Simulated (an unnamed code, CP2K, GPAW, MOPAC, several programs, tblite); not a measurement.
# MgSe: cheap methods against density-functional theory, part 2 of 2

Aim: run MgSe through methods of unlike cost and see what each gets, and at what price.

Several programs; a static lattice, no spin polarisation. Earlier steps stand in the parts before.

## (8) r2SCAN (plane waves, the unnamed code)

input.yaml

```yaml
crystal:
  lattice:
    - [0.0, 2.9735414852, 2.9735414852]
    - [2.9735414852, 0.0, 2.9735414852]
    - [2.9735414852, 2.9735414852, 0.0]
  atoms:
    - { symbol: Mg, position: [0.0, 0.0, 0.0] }
    - { symbol: Se, position: [0.25, 0.25, 0.25] }
kpoints:
  mp_grid: { grid: [8, 8, 8] }
  band_path:
    path:
      - [0.0, 0.0, 0.0]
      - [-0.5, -0.5, 0.0]
      - [-0.375, -0.375, 0.25]
      - [-0.375, 0.0, 0.375]
      - [0.0, 0.0, 0.5]
      - [-0.5, -0.25, 0.25]
    npoints: 1
hamiltonian:
  xc: r2scan
scf:
  occupations: { method: fixed }
  n_extra_bands: 4
output:
  forces: true
  stress: true
  eigenvalues: true
```

Started as:

```bash
$ dft run input.yaml --threads 2 --pin off --max-ram 2764MiB --backend cpu --events-out ev --progress --plain --runs-dir out
```

Output:

```text
Warning: RAYON_NUM_THREADS=2 ignored (pool sized by the plan → 2); use --threads N
scf.n_extra_bands = 4 over 13 filled bands (N_el = 26.0): the run solves 17 bands
Engine: dft, aarch64-unknown-linux-gnu
Pseudopotentials: kind: paw
Pseudopotential: Mg, paw, valence charge 10, recommended cutoff 500 eV (meta_gga), Mg.paw
Pseudopotential: Se, paw, valence charge 16, recommended cutoff 500 eV (meta_gga), Se.paw
Functional definition: r2SCAN
  parameter k0 = 0.174
  parameter k1 = 0.065
  parameter a1 = 4.9479
  exchange = r2scan_x(k0 = k0, k1 = k1, a1 = a1)
  correlation = r2scan_c
Crystal: 2 atoms, lattice volume = 52.584 Å³
Basis set: ecut = 500 eV, 1363 PW (Γ), exchange–correlation on 128×128×128 points (64 copies of the dense FFT grid, shifted against one another)
Bands: 17, of which v1, the nominal top of the filled ones, is band 13 counted from 1 (12 counted from 0)
Symmetry: 24 space group operations
Space group: F-43m (ITA 216), of the structure as read, at distance tolerance 3.7e-5 Å
k-points: 29 of 512 (time reversal used)
Non-local potential: Mg, projectors of the file, l = 0: 3, l = 1: 2, l = 2: 1
Non-local potential: Se, projectors of the file, l = 0: 2, l = 1: 2, l = 2: 3, l = 3: 1
PAW form: soft (Blöchl's): semilocal exchange-correlation on the pseudo side does not see the compensation charge
PAW frozen core: Mg, regenerated for the run's functional (the file was generated under x = pbe(κ = 0.804, μ = 0.2195149727645171), c = pbe(β = 0.06672455060314922))
PAW frozen core: Se, regenerated for the run's functional (the file was generated under x = pbe(κ = 0.804, μ = 0.2195149727645171), c = pbe(β = 0.06672455060314922))
PAW one-centre angular grid: Mg, 302 points (default); XC on 224 Gauss nodes
PAW one-centre angular grid: Se, 590 points (default); XC on 160 Gauss nodes
Initial density: superposition of atomic densities (neutral atoms: chi_scale 0, normalization atom), corrected by the library's trained network
Initial wavefunctions: pseudopotential atomic-orbital guess
Functional: x = r2scan, c = r2scan; τ floored in thin density (d = 2e-4 eV/Å³)
SCF iter   1: F=—  HF=-7407.446752 eV  |F-HF|=—  |Δ(HF+E_count)|=         —  Δρ=5.52e-3  dr2=1.03e-2  dr2_τ=7.11e-3  ethr=1.77e-3  ⟨swp⟩=4.9  Hψ=2208  notcnv=0  defer=54
preconditioner: auto → none  [insulator: Δε(μ)=3.330 eV  Ē_g=11.452 eV  n_scr=14 (ndim 8)  ℏωp=14.5 eV  f_vac=0.123  ε∞_Penn≈2.6]
SCF iter   2: F=—  HF=-7407.467884 eV  |F-HF|=—  |Δ(HF+E_count)|=   2.11e-2  Δρ=1.97e-3  dr2=1.32e-3  dr2_τ=7.82e-5  ethr=3.95e-5  ⟨swp⟩=2.8  Hψ=1194  notcnv=0  defer=56
SCF iter   3: F=—  HF=-7407.468123 eV  |F-HF|=—  |Δ(HF+E_count)|=   2.39e-4  Δρ=4.92e-4  dr2=1.12e-4  dr2_τ=4.73e-6  ethr=5.09e-6  ⟨swp⟩=2.0  Hψ=932  notcnv=0  defer=54
SCF iter   4: F=—  HF=-7407.468149 eV  |F-HF|=—  |Δ(HF+E_count)|=   2.52e-5  Δρ=1.14e-4  dr2=5.14e-6  dr2_τ=2.17e-7  ethr=4.30e-7  ⟨swp⟩=3.0  Hψ=851  notcnv=0  defer=54
SCF iter   5: F=—  HF=-7407.468148 eV  |F-HF|=—  |Δ(HF+E_count)|=   6.08e-7  Δρ=2.01e-5  dr2=1.82e-7  dr2_τ=8.51e-9  ethr=1.98e-8  ⟨swp⟩=2.0  Hψ=606  notcnv=0
SCF iter   6: F=-7407.468148 eV  HF=-7407.468148 eV  |F-HF|=9.29e-9  |Δ(HF+E_count)|=   9.87e-8  Δρ=4.99e-6  dr2=7.82e-9  dr2_τ=3.58e-10  ethr=3.85e-10  ⟨swp⟩=6.0  Hψ=2194  notcnv=0
SCF 1 converged in 6 iterations: F = -7407.468148 eV  dr2 = 7.82e-9
NSCF: frozen V_eff on 6 k-points
SCF converged after 6 iterations
Free energy (F): -7407.468148 eV
Harris-Foulkes:  -7407.468148 eV  (|F-HF|=9.29e-9)
Internal energy: -7407.468148 eV  (E = F + TS)
E sigma→0 (E₀):  -7407.468148 eV
Fermi energy:    3.854534 eV
--- Per-component energies (eV) ---
  E_band       = -800.804906
  E_kinetic    = 195.612429
  E_local      = -4411.751776  (includes V_loc(G=0)·N_el)
  E_nonlocal   = -500.590164
  E_hartree    = 1945.126847
  E_xc         = -126.504993
  E_vxc        = -146.492467  (∫ρ·V_xc dr)
  E_paw        = -2220.860983  (= ΣΔE_a)
  E_vpaw       = 164.365108  (= ΣTr[D̂ρ^β])
  E_aug_tail   = -0.000207  (compensation charges beyond the density's cutoff)
  E_vtau       = 7.800102  (kinetic-family band-sum trace: ∫τ·v_τ [+ j·A + Jᵃ·Aᵃ] dr)
  E_ewald      = -2286.708323
  E_core_change = -1.790978  (= ΣΔE_core)
  E_smearing   = -0.000000  (= −TS)
  E_closure    = 0.000000  (closes the sum)
  Σ components = -7407.468148   (vs F -7407.468148, Δ=0.00e0)
--- Forces (eV/Å), atoms counted from 1 ---
  atom   1  Mg     0.00000000     0.00000000    -0.00000000
  atom   2  Se    -0.00000000    -0.00000000     0.00000000
  max |Σ_I F_I| component: 1.48e-16 eV/Å
--- Stress (GPa, compression-positive) ---
       -0.002386       0.000000      -0.000000
       -0.000000      -0.002386       0.000000
       -0.000000       0.000000      -0.002386
  P = ⅓ Tr σ = -0.0024 GPa (-0.024 kbar)
--- Band table (eV; the first three rows and the last of 29) ---
  k-point 0: bands = ["-73.3034", "-42.3250", "-42.3250", "-42.3250", "-42.3196", "-42.3196", "-38.4028", "-38.4028", "-38.4028", "-8.1449", "3.8545", "3.8545", "3.8545", "7.1885", "11.6437", "11.6437", "11.6437"]
  k-point 1: bands = ["-73.3033", "-42.3250", "-42.3250", "-42.3250", "-42.3196", "-42.3196", "-38.4030", "-38.4028", "-38.4028", "-8.0687", "3.1281", "3.7947", "3.7947", "7.8906", "11.4820", "11.8249", "11.8249"]
  k-point 2: bands = ["-73.3033", "-42.3249", "-42.3249", "-42.3248", "-42.3196", "-42.3196", "-38.4037", "-38.4029", "-38.4029", "-7.8734", "1.9234", "3.6600", "3.6600", "8.7105", "11.6920", "11.8856", "11.8856"]
  k-point 28: bands = ["-73.3033", "-42.3248", "-42.3246", "-42.3245", "-42.3197", "-42.3196", "-38.4045", "-38.4038", "-38.4035", "-7.3661", "1.4263", "1.9610", "2.4660", "9.5119", "11.7617", "12.1140", "12.1762"]
```

Run time: 4.3 s. Hardware: 2 threads of Arm Neoverse V1, shared host; peak memory 0.45 GiB.

Gap 3.33 eV; pressure 0.0 GPa.

An earlier relaxation at this level, not shown, gives 26.29 Å³ an atom.

Further single points at scaled volumes (its own cell, shape and fractional coordinates held; logs not shown):

```csv
volume (Å³/atom),"energy (meV/atom, from the lowest)"
24.71,16.3
25.50,3.9
26.29,0.0
27.08,3.5
27.87,13.3
```

A third-order Birch-Murnaghan fit gives V₀ = 26.29 Å³ an atom and B₀ = 50 GPa, with shape and fractional coordinates held.

## (9) All methods side by side

Run the same way but not shown above: PM7, PBE/DZVP, PBE/SZV, GLLB-SC.

Gap and time are those of the single point on the reference cell; the volume comes from each method's relaxation, or else from its energy curve; the modulus is at fixed shape. Times are rough (shared host). GLLB-SC's gap includes its derivative discontinuity.

```csv
method,kind,gap (eV),volume (Å³/atom),B₀ (GPa),atoms computed,CPU time
PM6,semi-empirical,2.41,–,–,64,–
PM7,semi-empirical,–,–,–,64,–
GFN1-xTB (tblite),tight binding,0.00,25.17,43,64,–
GFN2-xTB (tblite),tight binding,2.51,26.42,33,64,–
PBE/DZVP,small basis,2.50,27.68,43,2,–
PBE/single-zeta,small basis,2.44,–,–,2,–
PBE/SZV,small basis,1.66,27.74,37,2,–
coarse PBE,low cutoff and mesh,2.63,–,–,2,0.92 s
GLLB-SC,model potential,5.00,–,–,2,–
PBE,plane waves,2.65,26.93,45,2,3.2 s
r2SCAN,plane waves,3.33,26.29,50,2,8.2 s
```

## (10) Results

This closing draws on all 2 parts.

| quantity | value |
| --- | --- |
| r2SCAN | gap 3.33 eV, 26.29 Å³/atom, B₀ 50 GPa |
| gap: nearest and farthest of the other methods | coarse PBE (-0.70 eV), GFN1-xTB (tblite) (-3.33 eV) |
| volume: nearest and farthest of the other methods | GFN2-xTB (tblite) (+0.5 %), PBE/SZV (+5.5 %) |
| bulk modulus: nearest and farthest of the other methods | GFN1-xTB (tblite), PBE/DZVP (about 13 % off); GFN2-xTB (tblite) (-34 %) |

What this shows: For the gap, of the 8 methods compared (full PBE left aside), coarse PBE comes nearest to r2SCAN and GFN1-xTB (tblite) is farthest. Among the 4 methods compared for the volume (full PBE left aside), GFN2-xTB (tblite) is nearest to r2SCAN and PBE/SZV farthest. For the bulk modulus (full PBE left aside), GFN1-xTB (tblite), PBE/DZVP tie for nearest to r2SCAN; GFN2-xTB (tblite) is farthest. A minimal basis or a coarse cutoff and mesh shifts results by its own error, so closeness to r2SCAN can be chance. Cluster runs see only the k-points that fold onto the zone centre, so their gaps can miss the band edges. GLLB-SC is compared with its derivative discontinuity added. PM7 ended in an unphysical state and is left out of the comparison. No volume is given for PM6, PBE/single-zeta, coarse PBE, which can hide a larger miss. GFN1-xTB (tblite) disagrees with r2SCAN even on whether there is a gap. r2SCAN is a yardstick, not the truth: it usually gives gaps below the measured ones.
